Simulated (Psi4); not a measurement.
**r2SCAN/def2-SVP run of C3H7Br (1-bromopropane)**

Aim: the vertical singlet–triplet gap of C3H7Br (1-bromopropane) at r2SCAN/def2-SVP, from 2 runs. 

The results are computed with Psi4 1.11.

2 further runs of the same task are left out: 2 set aside as unsound or not needed.

## Step 1: Starting point

The species is C3H7Br (11 atoms), meant as a singlet with charge 0. SMILES: `CCCBr`. Geometry: relaxed at PBE0-D4/def2-TZVP. This is one conformer, not always the lowest.

Bond lengths: C1–C2 1.517 Å, C2–C3 1.510 Å, C3–Br4 1.953 Å, C1–H5 1.092 Å, C1–H6 1.092 Å, C1–H7 1.093 Å, C2–H8 1.094 Å, C2–H9 1.098 Å, C3–H10 1.089 Å, C3–H11 1.088 Å. Some angles: C1–C2–C3 114.2°, C2–C3–Br4 112.5°, C1–C2–H8 110.4°, C1–C2–H9 109.7°, C3–C2–H8 109.3°, C3–C2–H9 106.4°, C2–C1–H5 111.0°, C2–C1–H6 110.9°, C2–C1–H7 111.1°, C2–C3–H10 112.1°.

## Step 2: Energy and gradient at r2SCAN/def2-SVP

File calc.inp:

```
memory 1600 mb

molecule geom {
  C
  C 1 R2
  C 2 R3 1 A3
  Br 3 R4 2 A4 1 D4
  H 1 R5 2 A5 3 D5
  H 1 R6 5 A6 2 D6
  H 1 R7 5 A7 6 D7
  H 2 R8 3 A8 4 D8
  H 2 R9 8 A9 3 D9
  H 3 R10 2 A10 8 D10
  H 3 R11 10 A11 2 D11

  R2 = 1.517095
  R3 = 1.509705
  A3 = 114.24409
  R4 = 1.953006
  A4 = 112.50733
  D4 = -65.46335
  R5 = 1.091639
  A5 = 111.02169
  D5 = 61.85437
  R6 = 1.091658
  A6 = 108.02313
  D6 = -121.7945
  R7 = 1.093492
  A7 = 107.81839
  D7 = -116.30075
  R8 = 1.093735
  A8 = 109.25187
  D8 = 58.79154
  R9 = 1.097542
  A9 = 106.40599
  D9 = -114.53879
  R10 = 1.08946
  A10 = 112.14466
  D10 = 177.22403
  R11 = 1.087957
  A11 = 109.36648
  D11 = -125.0295
  symmetry c1
}

set {
  basis                def2-SVP
  puream               true
  e_convergence        1e-09
  d_convergence        1e-08
  scf_type             pk
  dft_radial_points    99
  dft_spherical_points 590
}

E, wfn = gradient("r2scan", return_wfn=True)
oeprop(wfn, "LOWDIN_CHARGES", "MAYER_INDICES", "QUADRUPOLE", title="R2SCAN")
```

Launch:

```console
psi4 calc.inp calc.out -n 1
```

calc.out:

```text
[...]
  Running in c1 symmetry.
[...]
  Nuclear repulsion =  245.542604748089815
[...]
  Multiplicity = 1
[...]
  Nalpha       = 30
  Nbeta        = 30
[...]
    Number of basis functions: 109
[...]
   @RKS iter   1: -2691.57816645027515   -1.20746e+00   1.43844e-02 DIIS/ADIIS
[...]
   @RKS iter  12: -2692.20817368880944   -9.09495e-12   7.10117e-09 DIIS
[...]
    Orbital Energies [Eh]
    ---------------------
    Doubly Occupied:
       1A   -482.140493     2A    -62.250943     3A    -56.047811
       4A    -56.044386     5A    -56.044326     6A    -10.100574
       7A    -10.060909     8A    -10.042677     9A     -8.609573
      10A     -6.419496    11A     -6.406109    12A     -6.405864
      13A     -2.516454    14A     -2.513052    15A     -2.512863
      16A     -2.503072    17A     -2.503071    18A     -0.788042
      19A     -0.717430    20A     -0.636755    21A     -0.552826
      22A     -0.442505    23A     -0.434713    24A     -0.395257
      25A     -0.359980    26A     -0.337079    27A     -0.327508
      28A     -0.310661    29A     -0.247156    30A     -0.244246
[...]
  @RKS Final Energy: -2692.20817368880944
   => Energetics <=
    Nuclear Repulsion Energy =            245.5426047480898148
    One-Electron Energy =               -4229.0861349501992663
    Two-Electron Energy =                1401.4802822249114342
    DFT Exchange-Correlation Energy =    -110.1449257116111369
    Empirical Dispersion Energy =           0.0000000000000000
    VV10 Nonlocal Energy =                  0.0000000000000000
    Total Energy =                      -2692.2081736888094383
[...]
  -Total Gradient:
     Atom            X                  Y                   Z
    ------   -----------------  -----------------  -----------------
       1       -0.000208464606    -0.000818359597    -0.002755917812
       2       -0.000492633146     0.003015480736     0.003113483142
       3        0.002194477022    -0.002765870659     0.001437846697
       4        0.004543939878     0.003066299548     0.000924248384
       5        0.005026554119     0.002654303585     0.002235188445
       6       -0.000193466008    -0.005473057305     0.002423908386
       7       -0.004709731723     0.002931995401     0.002348967891
       8        0.004828492186    -0.003521953876    -0.002605876213
       9       -0.004786728539    -0.002834815452    -0.002347209560
      10       -0.005536639142     0.003752626959     0.002015299062
      11       -0.000953550572    -0.000173152732    -0.006870857996
[...]
 Multipole Moments:
 ------------------------------------------------------------------------------------
     Multipole            Electronic (a.u.)      Nuclear  (a.u.)        Total (a.u.)
 ------------------------------------------------------------------------------------
 L = 1.  Multiply by 2.5417464519 to convert [e a0] to [Debye]
 Dipole X            :        -12.0787769           12.7246931            0.6459162
 Dipole Y            :        -14.1811316           14.6737556            0.4926239
 Dipole Z            :          4.9050611           -4.8154676            0.0895935
 Magnitude           :                                                    0.8172595
 L = 2.  Multiply by 1.3450342976 to convert [e a0^2] to [Debye ang]
 Quadrupole XX       :       -189.8624220          162.6063696          -27.2560524
 Quadrupole XY       :       -167.7547985          168.3091084            0.5543099
[...]
```

Wall time 93 s (1 thread of Intel Xeon at 2.70GHz, shared host); peak memory 0.62 GiB.

## Step 3: The triplet: the energy at U-r2SCAN/def2-SVP

File job.json:

```json
{
 "schema_name": "qcschema_input",
 "schema_version": 1,
 "molecule": {
  "schema_name": "qcschema_molecule",
  "schema_version": 2,
  "symbols": ["C", "C", "C", "Br", "H", "H", "H", "H", "H", "H", "H"],
  "geometry": [-1.04955389, 2.22288484, 0.32994618, -0.43973927, -0.48792729, 1.03613683, 1.41956226, -1.76387036, -0.71148189, 0.08050233, -2.20190888, -4.12262651, -1.92846551, 2.32228443, -1.53370172, -2.34855163, 3.06419091, 1.6939505, 0.66027031, 3.38242079, 0.28534864, -2.16940559, -1.61533789, 1.131568, 0.40175577, -0.54461907, 2.93096522, 3.14544913, -0.66575051, -0.9439182, 1.89841886, -3.66115539, -0.08069131],
  "molecular_charge": 0,
  "molecular_multiplicity": 3,
  "fix_symmetry": "c1"
 },
 "driver": "energy",
 "model": {
  "method": "r2scan",
  "basis": "def2-SVP"
 },
 "keywords": {
  "reference": "uks",
  "puream": true,
  "e_convergence": 1e-09,
  "d_convergence": 1e-08,
  "scf_type": "pk",
  "dft_radial_points": 99,
  "dft_spherical_points": 590,
  "maxiter": 100,
  "scf_properties": ["MAYER_INDICES", "WIBERG_LOWDIN_INDICES", "QUADRUPOLE"]
 }
}
```

Launch:

```console
psi4 --qcschema job.json -n 1 --memory 1600MB
```

stdout:

```text
[...]
  Running in c1 symmetry.
[...]
  Nuclear repulsion =  245.542620496683469
[...]
  Multiplicity = 3
[...]
  Nalpha       = 31
  Nbeta        = 29
[...]
    Number of basis functions: 109
[...]
   @UKS iter   1: -2691.27961591162011   -9.08912e-01   1.46285e-02 DIIS/ADIIS
[...]
   @UKS iter  19: -2691.99399078464876   -1.04592e-11   6.62227e-09 DIIS
[...]
   @S^2 Observed:                2.005485486E+00
[...]
    Orbital Energies [Eh]
    ---------------------
    Alpha Occupied:
       1A   -482.190259     2A    -62.298105     3A    -56.097461
       4A    -56.092944     5A    -56.090896     6A    -10.041962
       7A    -10.038384     8A    -10.025657     9A     -8.658690
      10A     -6.471067    11A     -6.457650    12A     -6.451502
      13A     -2.568934    14A     -2.566212    15A     -2.561867
      16A     -2.551531    17A     -2.551504    18A     -0.803006
      19A     -0.728357    20A     -0.636515    21A     -0.543691
      22A     -0.434625    23A     -0.426213    24A     -0.387678
      25A     -0.366847    26A     -0.338797    27A     -0.324359
      28A     -0.306368    29A     -0.304055    30A     -0.279594
      31A     -0.044055
[...]
  @UKS Final Energy: -2691.99399078464876
   => Energetics <=
    Nuclear Repulsion Energy =            245.5426204966834689
    One-Electron Energy =               -4227.8348734829205569
    Two-Electron Energy =                1400.4676430886272556
    DFT Exchange-Correlation Energy =    -110.1693808870391820
    Empirical Dispersion Energy =           0.0000000000000000
    VV10 Nonlocal Energy =                  0.0000000000000000
    Total Energy =                      -2691.9939907846487586
[...]
 Multipole Moments:
 ------------------------------------------------------------------------------------
     Multipole            Electronic (a.u.)      Nuclear  (a.u.)        Total (a.u.)
 ------------------------------------------------------------------------------------
 L = 1.  Multiply by 2.5417464519 to convert [e a0] to [Debye]
 Dipole X            :          0.5404717           -0.4860635            0.0544082
 Dipole Y            :         -9.5216194            9.5610538            0.0394343
 Dipole Z            :        -17.3914435           17.5720119            0.1805684
 Magnitude           :                                                    0.1926662
 L = 2.  Multiply by 1.3450342976 to convert [e a0^2] to [Debye ang]
 Quadrupole XX       :        -77.1673193           48.0568739          -29.1104454
 Quadrupole XY       :         47.1063050          -46.6445286            0.4617764
[...]
```

The result, in JSON:

```text
{
 "driver": "energy",
 "model": {
  "method": "r2scan",
  "basis": "def2-SVP"
 },
 "success": true,
 "return_result": -2691.9939907846488,
 "properties": {
  "calcinfo_nbasis": 109,
  "calcinfo_nmo": 109,
  "calcinfo_nalpha": 31,
  "calcinfo_nbeta": 29,
  "calcinfo_natom": 11,
  "nuclear_repulsion_energy": 245.54262049668347,
  "return_energy": -2691.9939907846488,
  "scf_one_electron_energy": -4227.834873482921,
  "scf_two_electron_energy": 1400.4676430886273,
  "scf_xc_energy": -110.16938088703918,
  "scf_dipole_moment": [0.05440823283792673, 0.03943434845081306, 0.18056841405121915],
  "scf_total_energy": -2691.9939907846488,
  "scf_iterations": 19
 }
}
```

Wall time 2.8 min (1 thread of Intel Xeon at 2.70GHz, shared host); peak memory 0.61 GiB.

## Step 4: Results

Level: r2SCAN/def2-SVP.

```
                                        quantity           value
                           singlet: total energy  -2692.20817 Eh
                          singlet: dipole moment          2.08 D
                            singlet: HOMO energy        -6.65 eV
                            singlet: LUMO energy        -0.35 eV
                          singlet: HOMO–LUMO gap         6.29 eV
               singlet: largest force on an atom      0.359 eV/Å
                           triplet: total energy  -2691.99399 Eh
                          triplet: dipole moment          0.49 D
     triplet: HOMO energy (highest over α and β)        -1.20 eV
                                   triplet: ⟨S²⟩           2.005
vertical energy of the triplet above the singlet        5.828 eV
```

**Reading.** At this shape the triplet lies 5.83 eV (562 kJ/mol) above the singlet. The largest force (singlet) is 0.36 eV/Å: the shape isn't a stationary point for this species at this level.
